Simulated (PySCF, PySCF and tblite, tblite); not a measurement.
# C7H12O: a path driven as rotation about a bond, and NMR exchange, part 3 of 3

PySCF and tblite. Atoms count from 0. Earlier steps stand in the parts before.

## 11. Shieldings, start: PBE0/pcSseg-1 in acetone

Job settings and geometry (Å):

```
{"job": {"kind": "nmr", "xc": "PBE0", "basis": "pcSseg-1", "solvent": "acetone", "pop": false}, "charge": 0, "multiplicity": 1}
C     -3.154917     1.350981    -0.774310
C     -2.414095     0.327400    -0.356674
C     -0.979095     0.383233    -0.232230
C     -0.217678    -0.637387     0.192065
C     -0.750365    -1.982819     0.596036
O      1.136954    -0.609749     0.319939
C      1.842017     0.568952    -0.009076
C      3.320505     0.309065     0.234528
H     -4.225556     1.282710    -0.857852
H     -2.712716     2.295087    -1.047747
H     -2.894639    -0.603591    -0.091518
H     -0.528804     1.325459    -0.507709
H     -1.270137    -2.457364    -0.233615
H      0.083860    -2.610931     0.896239
H     -1.441910    -1.889726     1.430721
H      1.668093     0.827797    -1.062877
H      1.492816     1.401916     0.616927
H      3.898027     1.194925    -0.013791
H      3.485452     0.055915     1.278296
H      3.657038    -0.521198    -0.380387
```

The log of the run:

```text
coarse grid: 16128 points
cycle   1  E = -348.5596594526  dE =  9.525e-01  |g| = 5.924e-01  |ddm| = 3.922e+00
cycle   2  E = -348.5314864603  dE =  2.817e-02  |g| = 7.242e-01  |ddm| = 1.019e+00
cycle   3  E = -348.6357555495  dE = -1.043e-01  |g| = 9.990e-02  |ddm| = 5.788e-01
cycle   4  E = -348.6377031994  dE = -1.948e-03  |g| = 2.994e-02  |ddm| = 8.971e-02
cycle   5  E = -348.6378899515  dE = -1.868e-04  |g| = 9.344e-03  |ddm| = 2.958e-02
cycle   6  E = -348.6379080480  dE = -1.810e-05  |g| = 3.314e-03  |ddm| = 1.022e-02
cycle   7  E = -348.6379105569  dE = -2.509e-06  |g| = 7.652e-04  |ddm| = 2.936e-03
final grid: 154128 points
cycle   8  E = -348.6977742489  dE = -5.498e-05  |g| = 1.200e-02  |ddm| = 4.787e-02
cycle   9  E = -348.6977499953  dE =  2.425e-05  |g| = 1.686e-02  |ddm| = 1.920e-02
cycle  10  E = -348.6978038255  dE = -5.383e-05  |g| = 2.346e-03  |ddm| = 1.243e-02
cycle  11  E = -348.6978049946  dE = -1.169e-06  |g| = 2.258e-04  |ddm| = 2.172e-03
cycle  12  E = -348.6978050004  dE = -5.885e-09  |g| = 1.670e-04  |ddm| = 3.095e-04
cycle  13  E = -348.6978050073  dE = -6.905e-09  |g| = 2.832e-05  |ddm| = 1.457e-04
cycle  14  E = -348.6978050075  dE = -1.668e-10  |g| = 9.177e-06  |ddm| = 2.917e-05
converged SCF energy = -348.6978050075

GIAO shielding tensors (ppm)
atom      isotropic    diamagn.    paramagn.     s11        s22        s33       span
  0 C       72.502     253.524    -181.022    -29.595     85.597    161.504    191.099
  1 C       45.403     255.027    -209.623    -72.799     44.664    164.345    237.144
  2 C       82.907     260.795    -177.889     10.853     86.241    151.626    140.772
  3 C       19.553     256.007    -236.454    -76.150     37.029     97.780    173.929
  4 C      166.291     250.016     -83.726    150.204    158.700    189.968     39.764
  5 O      176.055     402.611    -226.557     94.357    211.682    222.125    127.768
  6 C      121.552     249.749    -128.197     98.425    103.231    163.000     64.575
  7 C      170.056     246.137     -76.080    154.831    168.864    186.474     31.643
  8 H       26.604      27.933      -1.329     24.080     25.381     30.352      6.272
  9 H       26.446      31.931      -5.484     23.866     25.169     30.303      6.437
 10 H       24.951      32.002      -7.050     22.240     22.924     29.690      7.451
 11 H       26.314      37.777     -11.463     23.101     24.256     31.587      8.485
 12 H       29.253      29.994      -0.741     25.326     27.701     34.731      9.406
 13 H       29.938      30.515      -0.577     25.256     29.977     34.582      9.326
 14 H       29.254      30.007      -0.753     25.320     27.717     34.724      9.404
 15 H       27.825      33.701      -5.876     23.186     28.564     31.726      8.540
 16 H       27.823      33.721      -5.899     23.179     28.594     31.695      8.517
 17 H       30.374      27.150       3.224     26.064     27.673     37.385     11.322
 18 H       30.193      29.094       1.099     26.315     28.344     35.921      9.606
 19 H       30.197      29.092       1.104     26.312     28.363     35.915      9.603
```

It took 82 s on 1 thread of Intel Xeon at 2.50GHz, shared host; peak memory 1.1 GiB.

In short: HOMO -5.94 eV, LUMO -0.35 eV; dipole 1.28 D.

## 12. Single-point energy, saddle of leg 1: PBE0/pcSseg-1 in acetone

Job settings and geometry (Å):

```
{"job": {"kind": "sp", "xc": "PBE0", "basis": "pcSseg-1", "solvent": "acetone", "pop": false}, "charge": 0, "multiplicity": 1}
C     -3.163322     0.738868    -0.923167
C     -2.416247     0.673320     0.163948
C     -0.941690     0.636254     0.151052
C     -0.231180    -0.488284     0.178966
C     -0.841196    -1.858372     0.213737
O      1.132484    -0.575633     0.176588
C      1.890297     0.613185     0.134023
C      3.361985     0.229629     0.130405
H     -4.238302     0.791172    -0.877029
H     -2.725408     0.739456    -1.907848
H     -2.882306     0.679566     1.144315
H     -0.463515     1.605464     0.128260
H     -0.575843    -2.402488    -0.691056
H     -0.447000    -2.413077     1.063127
H     -1.921613    -1.789917     0.287829
H      1.642599     1.184362    -0.772299
H      1.661301     1.236879     1.010258
H      3.978011     1.123773     0.098012
H      3.599399    -0.336245     1.027059
H      3.581545    -0.387913    -0.736181
```

The log of the run:

```text
coarse grid: 16128 points
cycle   1  E = -348.5519799896  dE =  9.404e-01  |g| = 5.861e-01  |ddm| = 3.876e+00
cycle   2  E = -348.5305206962  dE =  2.146e-02  |g| = 7.004e-01  |ddm| = 9.860e-01
cycle   3  E = -348.6253273255  dE = -9.481e-02  |g| = 1.010e-01  |ddm| = 5.560e-01
cycle   4  E = -348.6270845726  dE = -1.757e-03  |g| = 3.213e-02  |ddm| = 8.544e-02
cycle   5  E = -348.6272837832  dE = -1.992e-04  |g| = 1.105e-02  |ddm| = 3.248e-02
cycle   6  E = -348.6273103186  dE = -2.654e-05  |g| = 3.400e-03  |ddm| = 1.093e-02
cycle   7  E = -348.6273130203  dE = -2.702e-06  |g| = 7.001e-04  |ddm| = 2.732e-03
final grid: 154128 points
cycle   8  E = -348.6871744466  dE = -5.775e-05  |g| = 1.255e-02  |ddm| = 4.753e-02
cycle   9  E = -348.6871481531  dE =  2.629e-05  |g| = 1.759e-02  |ddm| = 1.949e-02
cycle  10  E = -348.6872062681  dE = -5.812e-05  |g| = 2.285e-03  |ddm| = 1.227e-02
cycle  11  E = -348.6872073838  dE = -1.116e-06  |g| = 2.829e-04  |ddm| = 1.991e-03
cycle  12  E = -348.6872073947  dE = -1.094e-08  |g| = 1.893e-04  |ddm| = 3.722e-04
cycle  13  E = -348.6872074037  dE = -8.953e-09  |g| = 3.086e-05  |ddm| = 1.597e-04
cycle  14  E = -348.6872074039  dE = -1.985e-10  |g| = 9.789e-06  |ddm| = 3.061e-05
converged SCF energy = -348.6872074039
```

It took 44 s on 1 thread of Intel Xeon at 2.50GHz, shared host; peak memory 0.77 GiB.

This run: HOMO -6.49 eV, LUMO 0.26 eV; dipole 0.93 D.

## 13. Shieldings, end: PBE0/pcSseg-1 in acetone

Job settings and geometry (Å):

```
{"job": {"kind": "nmr", "xc": "PBE0", "basis": "pcSseg-1", "solvent": "acetone", "pop": false}, "charge": 0, "multiplicity": 1}
C     -3.236702     0.245365    -0.648048
C     -2.353975     0.961856     0.040712
C     -0.920975     0.767209     0.136358
C     -0.250967    -0.391545     0.052292
C     -0.869036    -1.747538    -0.103361
O      1.103783    -0.514427     0.149996
C      1.908233     0.640818     0.253247
C      3.363118     0.197494     0.234552
H     -4.282512     0.503212    -0.643075
H     -2.958888    -0.591366    -1.262215
H     -2.711029     1.832204     0.580844
H     -0.370394     1.675836     0.337642
H     -0.984276    -1.998707    -1.156636
H     -0.207370    -2.483723     0.347377
H     -1.843287    -1.780212     0.375899
H      1.704358     1.317516    -0.588280
H      1.686185     1.171803     1.189908
H      4.014317     1.062567     0.321119
H      3.555187    -0.478833     1.062920
H      3.580692    -0.322534    -0.694298
```

The log of the run:

```text
coarse grid: 16128 points
cycle   1  E = -348.5549433624  dE =  9.534e-01  |g| = 5.904e-01  |ddm| = 3.909e+00
cycle   2  E = -348.5290025799  dE =  2.594e-02  |g| = 7.169e-01  |ddm| = 9.916e-01
cycle   3  E = -348.6301364763  dE = -1.011e-01  |g| = 9.966e-02  |ddm| = 5.597e-01
cycle   4  E = -348.6319382352  dE = -1.802e-03  |g| = 3.187e-02  |ddm| = 8.690e-02
cycle   5  E = -348.6321370015  dE = -1.988e-04  |g| = 1.051e-02  |ddm| = 3.147e-02
cycle   6  E = -348.6321608079  dE = -2.381e-05  |g| = 3.286e-03  |ddm| = 1.153e-02
cycle   7  E = -348.6321633898  dE = -2.582e-06  |g| = 6.002e-04  |ddm| = 2.928e-03
final grid: 154128 points
cycle   8  E = -348.6928405047  dE = -6.511e-05  |g| = 1.248e-02  |ddm| = 5.003e-02
cycle   9  E = -348.6928140037  dE =  2.650e-05  |g| = 1.758e-02  |ddm| = 1.973e-02
cycle  10  E = -348.6928724446  dE = -5.844e-05  |g| = 2.374e-03  |ddm| = 1.247e-02
cycle  11  E = -348.6928736379  dE = -1.193e-06  |g| = 2.640e-04  |ddm| = 2.169e-03
cycle  12  E = -348.6928736478  dE = -9.889e-09  |g| = 1.746e-04  |ddm| = 3.646e-04
cycle  13  E = -348.6928736552  dE = -7.464e-09  |g| = 3.640e-05  |ddm| = 1.555e-04
cycle  14  E = -348.6928736555  dE = -2.813e-10  |g| = 9.586e-06  |ddm| = 3.315e-05
converged SCF energy = -348.6928736555

GIAO shielding tensors (ppm)
atom      isotropic    diamagn.    paramagn.     s11        s22        s33       span
  0 C       67.773     256.689    -188.916    -37.211     72.917    167.614    204.825
  1 C       45.282     254.436    -209.155    -75.191     50.169    160.867    236.058
  2 C       86.847     261.013    -174.166      7.773     91.929    160.838    153.066
  3 C       18.721     257.139    -238.417    -77.514     34.677     99.000    176.514
  4 C      164.051     250.170     -86.119    150.401    156.882    184.871     34.470
  5 O      175.549     403.208    -227.659     86.471    210.909    229.268    142.797
  6 C      121.833     248.858    -127.025     99.446    103.445    162.608     63.162
  7 C      170.045     246.053     -76.008    154.956    168.715    186.464     31.508
  8 H       26.214      27.734      -1.520     24.047     25.495     29.101      5.053
  9 H       26.559      33.363      -6.803     23.742     24.922     31.014      7.272
 10 H       25.068      29.799      -4.731     22.676     24.871     27.656      4.980
 11 H       26.577      36.223      -9.646     22.799     25.940     30.994      8.195
 12 H       29.360      30.665      -1.305     25.973     26.715     35.392      9.418
 13 H       29.751      30.897      -1.145     24.956     29.500     34.798      9.842
 14 H       29.275      31.538      -2.263     25.387     29.044     33.393      8.006
 15 H       27.890      33.278      -5.389     23.319     28.661     31.688      8.370
 16 H       27.782      32.844      -5.062     23.026     28.367     31.953      8.928
 17 H       30.376      26.824       3.552     26.083     27.645     37.400     11.317
 18 H       30.178      29.003       1.174     26.334     28.309     35.890      9.556
 19 H       30.198      29.289       0.909     26.275     28.426     35.892      9.617
```

It took 86 s on 1 thread of Intel Xeon at 2.50GHz, shared host; peak memory 1.1 GiB.

This run: HOMO -6.07 eV, LUMO -0.32 eV; dipole 1.43 D.

## 14. Second level: PBE0/pcSseg-1 + D3(BJ), IEF-PCM acetone

Job settings and geometry (Å):

```
{"job": {"smiles": "C=C/C=C(\\C)OCC", "charge": 0, "mult": 1, "motion": "rotation", "what": "diene or enone", "atoms": [1, 2], "drives": [{"terms": [["t", [0, 1, 2, 3], 0.25], ["t", [0, 1, 2, 11], 0.25], ["t", [10, 1, 2, 3], 0.25], ["t", [10, 1, 2, 11], 0.25]], "by": 180, "n": 12}], "study": "path", "level": {"kind": "nmr", "xc": "PBE0", "basis": "pcSseg-1", "wide": true, "solvent": "acetone"}, "fields": [200, 270, 600], "first": 0, "seed": 128, "kind": "pathvar"}, "charge": 0, "multiplicity": 1}
C     -3.154917     1.350981    -0.774310
C     -2.414095     0.327400    -0.356674
C     -0.979095     0.383233    -0.232230
C     -0.217678    -0.637387     0.192065
C     -0.750365    -1.982819     0.596036
O      1.136954    -0.609749     0.319939
C      1.842017     0.568952    -0.009076
C      3.320505     0.309065     0.234528
H     -4.225556     1.282710    -0.857852
H     -2.712716     2.295087    -1.047747
H     -2.894639    -0.603591    -0.091518
H     -0.528804     1.325459    -0.507709
H     -1.270137    -2.457364    -0.233615
H      0.083860    -2.610931     0.896239
H     -1.441910    -1.889726     1.430721
H      1.668093     0.827797    -1.062877
H      1.492816     1.401916     0.616927
H      3.898027     1.194925    -0.013791
H      3.485452     0.055915     1.278296
H      3.657038    -0.521198    -0.380387
```

The log of the run:

```text
stationary points (kcal/mol above the start)
  n  kind          group   xTB      DFT    lowest mode
  0  minimum      Cs       0.00     0.00      65.5
  1  saddle       C1       6.03     6.53    -128.2
  2  minimum      C1       2.83     2.81      52.6

GFN2-xTB energies: T/K, barrier G, reaction G (kcal/mol), k forward, k back (1/s)
 150.00     5.41     3.10   8.33e+04   1.36e+09
 200.00     5.47     3.15   8.87e+06   1.23e+10
 250.00     5.55     3.21   1.47e+08   4.69e+10
 298.15     5.64     3.26   9.06e+08   1.11e+11
 350.00     5.76     3.32   3.67e+09   2.17e+11
 400.00     5.89     3.38   1.01e+10   3.52e+11
 500.00     6.19     3.49   4.12e+10   6.89e+11

PBE0/pcSseg-1 + D3(BJ) energies: T/K, barrier G, reaction G (kcal/mol), k forward, k back (1/s)
 150.00     5.15     2.76   1.99e+05   1.06e+09
 200.00     5.21     2.82    1.7e+07   1.02e+10
 250.00     5.29     2.87   2.48e+08   4.03e+10
 298.15     5.38     2.93    1.4e+09   9.82e+10
 350.00     5.50     2.99   5.33e+09   1.95e+11
 400.00     5.63     3.04   1.39e+10    3.2e+11
 500.00     5.93     3.15   5.34e+10   6.39e+11

PBE0/pcSseg-1 + D3(BJ), IEF-PCM acetone energies: T/K, barrier G, reaction G (kcal/mol), k forward, k back (1/s)
 150.00     5.90     3.08   1.58e+04    2.4e+08
 200.00     5.96     3.13   2.55e+06   3.36e+09
 250.00     6.04     3.19   5.44e+07   1.65e+10
 298.15     6.14     3.24   3.93e+08   4.66e+10
 350.00     6.26     3.30    1.8e+09   1.03e+11
 400.00     6.39     3.35   5.39e+09   1.84e+11
 500.00     6.68     3.47    2.5e+10   4.09e+11
```

Run time: 9.3 min. Hardware: 1 thread of Intel Xeon at 2.50GHz, shared host; peak memory 1.1 GiB. This counts the runs that the step sums up.

Barriers by level (kcal/mol; entropies in cal/(mol K)). Zero-point and thermal terms come from xTB in every row. ΔG‡ leaves symmetry out; the rate counts equivalent paths (a factor of 2); effective ΔG‡, where given, is the barrier that would give that rate by Eyring's equation alone:

```
                                  level   ΔE‡  with zero-point   ΔH‡   ΔS‡  ΔG‡ (298 K)  ΔE of reaction  k at 298 K (1/s)  effective ΔG‡
                               GFN2-xTB  6.03             5.37  5.10  -1.8         5.64            2.83           9.1e+08           5.23
                 PBE0/pcSseg-1 + D3(BJ)  5.77             5.11  4.84  -1.8         5.38            2.50           1.4e+09           4.97
PBE0/pcSseg-1 + D3(BJ), IEF-PCM acetone  6.53             5.86  5.60  -1.8         6.14            2.81           3.9e+08           5.73
```

## 15. Results

This closing draws on all 3 parts.

| quantity | value |
| --- | --- |
| barrier (PBE0/pcSseg-1 + D3(BJ)) | ΔE‡ 5.8, ΔG‡(298 K) 5.4 kcal/mol |
| barrier (GFN2-xTB) | ΔE‡ 6.0 kcal/mol |
| rate at 298 K | 1.4e+09 s⁻¹ |
| end of the path | 2.5 kcal/mol from the start |
| stages that failed or stayed incomplete | 1 |

What this shows: DFT puts the top 5.8 kcal/mol above the start (xTB: 6.0); the rate from the DFT barrier is 1.4e+09 s⁻¹ at 298 K. An error of 1.4 kcal/mol changes that rate tenfold. PBE0/pcSseg-1 + D3(BJ), IEF-PCM acetone moves the barrier from 5.8 to 6.5 kcal/mol.
